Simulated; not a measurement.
# AlSi3: a trial structure relaxed, part 2 of 3

Where does AlSi3 go from the start given, BiF3 (D0_3) type (Fm-3m, No. 225)?

DFT PBE, scalar-relativistic, plane waves, PAW.

## 4. A loose first relaxation (candidate A)

input.yaml reads:

```yaml
crystal:
  lattice:
    - [0.0, 3.1920594567, 3.1920594567]
    - [3.1920594567, 0.0, 3.1920594567]
    - [3.1920594567, 3.1920594567, 0.0]
  atoms:
    - { symbol: Al, position: [0.0, 0.0, 0.0] }
    - { symbol: Si, position: [0.5, 0.5, 0.5] }
    - { symbol: Si, position: [0.25, 0.25, 0.25] }
    - { symbol: Si, position: [0.75, 0.75, 0.75] }
basis:
  ecutwfc: 420
kpoints:
  mp_grid: { grid: [6, 6, 6] }
hamiltonian:
  xc: pbe
scf:
  occupations: { method: gaussian, width: 0.1 }
  lower_state_search: "off"
output:
  forces: true
  stress: true
  eigenvalues: true
relax:
  adjacent_minimum: "off"
  f_tol: 0.04
  max_steps: 70
  cell: { stress_tol: 0.4 }
```

Launch:

```sh
dft run input.yaml --threads 1 --pin off --max-ram 2560MiB --backend cpu --events-out ev --progress --plain --runs-dir out
```

The log of the run:

```text
Warning: RAYON_NUM_THREADS=1 ignored (pool sized by the plan → 1); use --threads N
Engine: dft, aarch64-unknown-linux-gnu
Pseudopotentials: kind: paw
Pseudopotential: Al, paw, valence charge 3, recommended cutoff 420 eV (normal), Al.paw
Pseudopotential: Si, paw, valence charge 4, recommended cutoff 420 eV (normal), Si.paw
Functional definition: PBE
  parameter kappa = 0.804
  parameter beta = 0.06672455060314922
  exchange = pbe_x(kappa = kappa, mu = beta*pi^2/3)
  correlation = pbe_c(beta = beta)
Crystal: 4 atoms, lattice volume = 65.049 Å³
Basis set: ecut = 420 eV, 1243 PW (Γ), exchange–correlation on 64×64×64 points (8 copies of the dense FFT grid, shifted against one another)
Bands: 12, of which v1, the nominal top of the filled ones, is band 8 counted from 1 (7 counted from 0)
Symmetry: 48 space group operations
Space group: Fm-3m (ITA 225), of the structure as read, at distance tolerance 4.0e-5 Å
k-points: 16 of 216
Non-local potential: Al, projectors of the file, l = 0: 2, l = 1: 2, l = 2: 1
Non-local potential: Si, projectors of the file, l = 0: 2, l = 1: 2, l = 2: 2
PAW form: soft (Blöchl's): semilocal exchange-correlation on the pseudo side does not see the compensation charge
PAW one-centre angular grid: Al, 110 points (default); XC on 64 Gauss nodes
PAW one-centre angular grid: Si, 110 points (default); XC on 64 Gauss nodes
Initial density: superposition of atomic densities (neutral atoms: chi_scale 0, normalization atom), corrected by the library's trained network
Initial wavefunctions: pseudopotential atomic-orbital guess
Functional: x = pbe(κ = 0.804, μ = 0.2195149727645171), c = pbe(β = 0.06672455060314922)
SCF iter   1: F=—  HF=-2443.096353 eV  |F-HF|=—  |Δ(HF+E_count)|=         —  Δρ=1.42e-3  dr2=1.45e-3  ethr=1.77e-3  ⟨swp⟩=5.4  Hψ=1248  notcnv=0
preconditioner: auto → Kerker (q_TF=auto, 2.136 Å⁻¹)  [metal: Δε(μ)=0.010 eV  Ē_g=7.434 eV  σ=0.100 eV  W_gap=0.06  n_scr=14 (ndim 8)  ℏωp=17.8 eV  f_vac=0.000  D(μ)=4.98/eV (n_scr^D=58)]
SCF iter   2: F=—  HF=-2443.096528 eV  |F-HF|=—  |Δ(HF+E_count)|=   1.76e-4  Δρ=8.41e-4  dr2=4.90e-4  ethr=9.65e-6  ⟨swp⟩=2.5  Hψ=416  notcnv=0
SCF iter   3: F=—  HF=-2443.096527 eV  |F-HF|=—  |Δ(HF+E_count)|=   9.90e-7  Δρ=9.30e-5  dr2=6.96e-6  ethr=3.27e-6  ⟨swp⟩=2.7  Hψ=310  notcnv=0
SCF iter   4: F=—  HF=-2443.096538 eV  |F-HF|=—  |Δ(HF+E_count)|=   1.04e-5  Δρ=3.05e-5  dr2=9.46e-7  ethr=4.64e-8  ⟨swp⟩=2.1  Hψ=294  notcnv=0
iter 5 did not close the SCF: its close was put off for the readings that it lacked (scf_convergence_deferred on its scf_iter line)
SCF iter   5: F=-2443.096537 eV  HF=-2443.096537 eV  |F-HF|=7.72e-9  |Δ(HF+E_count)|=   2.64e-7  Δρ=5.18e-6  dr2=1.80e-8  ethr=6.31e-9  ⟨swp⟩=2.3  Hψ=302  notcnv=0
SCF iter   6: F=-2443.096537 eV  HF=-2443.096537 eV  |F-HF|=1.50e-10  |Δ(HF+E_count)|=   3.80e-9  Δρ=6.40e-7  dr2=2.67e-10  ethr=1.20e-10  ⟨swp⟩=2.6  Hψ=681  notcnv=0
SCF 1 converged in 6 iterations: F = -2443.096537 eV  dr2 = 2.67e-10
relax step   1: F+E_penalty+E_count = -2443.09653737 eV  Δ(F+E_penalty+E_count) = +0.000e0 eV  max|allowed force component| = 8.095e-18 eV/Å  Δτ_max = 0.0000 Å  P = -5.093 GPa  Ω = 65.049 Å³  (6 SCF iters, dr2 threshold 1.00e-7 eV, accepted)
Crystal: 4 atoms, lattice volume = 60.320 Å³
Initial density: handed on by an earlier stage of this run
Initial wavefunctions: those handed on with the density
iter 1 solved again at ethr=1.52e-5 eV; its pass at ethr=3.10e-3 eV (dr2=2.28e-3 eV) is discarded
SCF iter   1: F=—  HF=-2443.172195 eV  |F-HF|=—  |Δ(HF+E_count)|=         —  Δρ=1.76e-3  dr2=2.16e-3  ethr=1.52e-5  ⟨swp⟩=1.2  Hψ=1470  notcnv=0
preconditioner: auto → Kerker (q_TF=auto, 2.164 Å⁻¹)  [metal: Δε(μ)=0.082 eV  Ē_g=7.823 eV  σ=0.100 eV  W_gap=0.44  n_scr=14 (ndim 8)  ℏωp=18.5 eV  f_vac=0.000  D(μ)=3.71/eV (n_scr^D=26)]
SCF iter   2: F=—  HF=-2443.171092 eV  |F-HF|=—  |Δ(HF+E_count)|=   1.10e-3  Δρ=1.11e-3  dr2=8.24e-4  ethr=1.44e-5  ⟨swp⟩=1.0  Hψ=192  notcnv=0
SCF iter   3: F=—  HF=-2443.170585 eV  |F-HF|=—  |Δ(HF+E_count)|=   5.08e-4  Δρ=1.53e-4  dr2=1.67e-5  ethr=5.49e-6  ⟨swp⟩=2.0  Hψ=315  notcnv=0
SCF iter   4: F=—  HF=-2443.170582 eV  |F-HF|=—  |Δ(HF+E_count)|=   3.19e-6  Δρ=1.26e-5  dr2=7.75e-8  ethr=2.67e-9  ⟨swp⟩=3.7  Hψ=1013  notcnv=0
SCF iter   5: F=-2443.170582 eV  HF=-2443.170582 eV  |F-HF|=1.11e-9  |Δ(HF+E_count)|=   3.68e-8  Δρ=2.84e-6  dr2=3.62e-9  ethr=5.17e-10  ⟨swp⟩=2.0  Hψ=602  notcnv=0
SCF 2 converged in 5 iterations: F = -2443.170582 eV  dr2 = 3.62e-9
relax step   2: F+E_penalty+E_count = -2443.17058151 eV  Δ(F+E_penalty+E_count) = -7.404e-2 eV  max|allowed force component| = 1.295e-16 eV/Å  Δτ_max = 0.0000 Å  P = +0.572 GPa  Ω = 60.320 Å³  energy of the carried Pulay correction = +1.140e-3 eV  (5 SCF iters, dr2 threshold 4.00e-7 eV, accepted)
Crystal: 4 atoms, lattice volume = 60.766 Å³
iter 1 solved again at ethr=1.51e-7 eV; its pass at ethr=3.10e-3 eV (dr2=2.27e-5 eV) is discarded
SCF iter   1: F=—  HF=-2443.171162 eV  |F-HF|=—  |Δ(HF+E_count)|=         —  Δρ=1.77e-4  dr2=2.29e-5  ethr=1.51e-7  ⟨swp⟩=2.1  Hψ=1384  notcnv=0
preconditioner: auto → Kerker (q_TF=auto, 2.161 Å⁻¹)  [metal: Δε(μ)=0.073 eV  Ē_g=7.782 eV  σ=0.100 eV  W_gap=0.40  n_scr=14 (ndim 8)  ℏωp=18.4 eV  f_vac=0.000  D(μ)=4.03/eV (n_scr^D=50)]
SCF iter   2: F=—  HF=-2443.171155 eV  |F-HF|=—  |Δ(HF+E_count)|=   6.46e-6  Δρ=1.10e-4  dr2=8.57e-6  ethr=1.51e-7  ⟨swp⟩=1.0  Hψ=192  notcnv=0
SCF iter   3: F=-2443.171150 eV  HF=-2443.171150 eV  |F-HF|=1.27e-7  |Δ(HF+E_count)|=   5.57e-6  Δρ=1.67e-5  dr2=1.96e-7  ethr=2.67e-9  ⟨swp⟩=3.2  Hψ=805  notcnv=0
SCF 3 converged in 3 iterations: F = -2443.171150 eV  dr2 = 1.96e-7
relax step   3: F+E_penalty+E_count = -2443.17114956 eV  Δ(F+E_penalty+E_count) = -5.681e-4 eV  max|allowed force component| = 8.500e-17 eV/Å  Δτ_max = 0.0000 Å  P = -0.079 GPa  Ω = 60.766 Å³  energy of the carried Pulay correction = +1.029e-3 eV  (3 SCF iters, dr2 threshold 4.00e-7 eV, accepted)
Basis set: ecut = 420 eV, 1243 PW (Γ), exchange–correlation on 60×60×60 points (8 copies of the dense FFT grid, shifted against one another)
Initial wavefunctions: pseudopotential atomic-orbital guess (no wavefunctions were taken with the density)
iter 1 solved again at ethr=3.36e-8 eV; its pass at ethr=3.10e-3 eV (dr2=5.04e-6 eV) is discarded
SCF iter   1: F=—  HF=-2443.170438 eV  |F-HF|=—  |Δ(HF+E_count)|=         —  Δρ=3.92e-5  dr2=2.31e-7  ethr=3.36e-8  ⟨swp⟩=3.0  Hψ=1893  notcnv=0
preconditioner: auto → Kerker (q_TF=auto, 2.161 Å⁻¹)  [metal: Δε(μ)=0.074 eV  Ē_g=7.783 eV  σ=0.100 eV  W_gap=0.40  n_scr=14 (ndim 8)  ℏωp=18.4 eV  f_vac=0.000  D(μ)=4.02/eV (n_scr^D=50)]
SCF iter   2: F=—  HF=-2443.170479 eV  |F-HF|=—  |Δ(HF+E_count)|=   4.14e-5  Δρ=2.13e-5  dr2=8.63e-8  ethr=1.54e-9  ⟨swp⟩=2.1  Hψ=281  notcnv=0
SCF iter   3: F=-2443.170479 eV  HF=-2443.170479 eV  |F-HF|=3.92e-10  |Δ(HF+E_count)|=   2.00e-7  Δρ=2.16e-6  dr2=1.97e-9  ethr=1.71e-11  ⟨swp⟩=3.4  Hψ=886  notcnv=0
SCF 4 converged in 3 iterations: F = -2443.170479 eV  dr2 = 1.97e-9
relax step   4: F+E_penalty+E_count = -2443.17047913 eV  Δ(F+E_penalty+E_count) = +6.704e-4 eV  max|allowed force component| = 7.748e-17 eV/Å  Δτ_max = 0.0000 Å  P = -0.107 GPa  Ω = 60.766 Å³  stress off target by 1.07e-1 GPa  SCF on the basis re-selected at this cell (its energy is not comparable with the rows above)  (3 SCF iters)
basis re-selected at this cell: Δ(F+E_penalty+E_count) = +6.704e-4 eV, ΔP = -0.027 GPa vs the last step (what re-selecting the basis moved, of the pressure what is left beyond the Pulay correction that the steps carried, after the strain that the cell walked since its last selection, with what the two solves' SCF thresholds leave and, on support functions, any second-order correction that the steps lacked; it is no measure of the basis error at this ecutwfc). The dense FFT grid was sized anew with the basis: this SCF ran on 30×30×30 points, the steps before it on 32×32×32, so part of this shift can come from that change (see relax.cell in the input reference). This SCF's stress stands 1.07e-1 GPa from its target on what of the cell is left free (relax.cell.stress_tol is 4.00e-1 GPa) and its largest allowed force component is 7.75e-17 eV/Å (relax.f_tol is 4.00e-2 eV/Å): within both
SCF converged after 3 iterations
Free energy (F): -2443.170479 eV
Harris-Foulkes:  -2443.170479 eV  (|F-HF|=3.92e-10)
Internal energy: -2443.150380 eV  (E = F + TS)
E sigma→0 (E₀):  -2443.160429 eV
Entropy (-TS):   -0.020100 eV (-5.025 meV/atom)
Fermi energy:    9.690276 eV
--- Per-component energies (eV) ---
  E_band       = 66.111704
  E_kinetic    = 144.452003
  E_local      = 8.365880  (includes V_loc(G=0)·N_el)
  E_nonlocal   = 86.704573
  E_hartree    = 3.791161
  E_xc         = -207.315588
  E_vxc        = -171.786084  (∫ρ·V_xc dr)
  E_paw        = -2003.630149  (= ΣΔE_a)
  E_vpaw       = -9.207033  (= ΣTr[D̂ρ^β])
  E_aug_tail   = 0.000020  (compensation charges beyond the density's cutoff)
  E_ewald      = -475.518280
  E_smearing   = -0.020100  (= −TS)
  E_closure    = -0.000000  (closes the sum)
  Σ components = -2443.170479   (vs F -2443.170479, Δ=0.00e0)
--- Forces (eV/Å), atoms counted from 1 ---
  atom   1  Al    -0.00000000     0.00000000    -0.00000000
  atom   2  Si     0.00000000    -0.00000000     0.00000000
  atom   3  Si     0.00000000     0.00000000     0.00000000
  atom   4  Si    -0.00000000    -0.00000000    -0.00000000
  max |Σ_I F_I| component: 9.25e-18 eV/Å
--- Stress (GPa, compression-positive) ---
       -0.106677      -0.000000      -0.000000
       -0.000000      -0.106677      -0.000000
       -0.000000      -0.000000      -0.106677
  P = ⅓ Tr σ = -0.1067 GPa (-1.067 kbar)
--- Band table (eV; the first three rows and the last of 16) ---
  k-point 0: bands = ["-3.7813", "5.9725", "6.9646", "6.9646", "6.9646", "7.4835", "7.4835", "7.4835", "7.5594", "9.9407", "9.9407", "9.9407"]
  k-point 1: bands = ["-3.4738", "3.7594", "5.9315", "6.3229", "6.3229", "8.0937", "8.2725", "8.2725", "9.2134", "9.2134", "9.2339", "10.9092"]
  k-point 2: bands = ["-2.5604", "1.1364", "5.4707", "5.9938", "5.9938", "7.3111", "7.3111", "7.5007", "10.6256", "10.8880", "10.8880", "14.8395"]
  k-point 15: bands = ["0.0563", "0.3222", "1.2489", "2.2555", "6.0976", "6.8819", "9.5104", "10.3365", "12.9199", "13.8532", "13.9338", "14.6332"]
--- Relaxed structure (3 steps of the walk, 3 accepted, 1 SCFs on fresh bases) ---
  F+E_penalty+E_count = -2443.17047913 eV   max|allowed force component| = 7.748e-17 eV/Å   (the final SCF, on the basis selected at the relaxed cell)
  cell:  # Å, volume = 60.7661 Å³
    - [-1.5286116098686757e-34, 3.12040138418007, 3.12040138418007]
    - [3.12040138418007, 2.4967322961188394e-33, 3.12040138418007]
    - [3.12040138418007, 3.12040138418007, 2.4457785757898835e-33]
  atoms:
    - { symbol: Al, position: [3.0367059179135293e-33, -2.8109209329680262e-33, -2.488976998275377e-33] }
    - { symbol: Si, position: [0.5, 0.5, 0.5] }
    - { symbol: Si, position: [0.25, 0.25, 0.25] }
    - { symbol: Si, position: [0.75, 0.75, 0.75] }
```

Wall time 4.6 s (1 thread of Arm Neoverse V1, shared host); peak memory 0.3 GiB.

Step by step:

| step | E - E(step 1) (eV/cell) | largest force component (eV/Å) | pressure (GPa) | volume (Å³) |
| --- | --- | --- | --- | --- |
| 1 | 0.0000 | 0.0000 | -5.09 | 65.05 |
| 2 | -0.0740 | 0.0000 | 0.57 | 60.32 |
| 3 | -0.0746 | 0.0000 | -0.08 | 60.77 |
| 4 | -0.0739 | 0.0000 | -0.11 | 60.77 |

Step 1 is the start. Step 4 repeats the geometry before it on a plane-wave basis chosen anew for that cell, so its energy need not be comparable with the rows above.

Lengths and angles in the start's conventional setting:

|  | before | after | change |
| --- | --- | --- | --- |
| a (Å) | 6.384 | 6.241 | -2.2 % |
| b (Å) | 6.384 | 6.241 | -2.2 % |
| c (Å) | 6.384 | 6.241 | -2.2 % |
| volume (Å³/atom) | 16.26 | 15.19 | -6.6 % |
| shortest distance (Å) | 2.764 | 2.702 | -2.2 % |
| space group (0.01 Å) | Fm-3m | Fm-3m | same |

The run keeps the 48 symmetry operations of the start, so it could not have lowered the symmetry.

(Continued in part 3 of 3.)
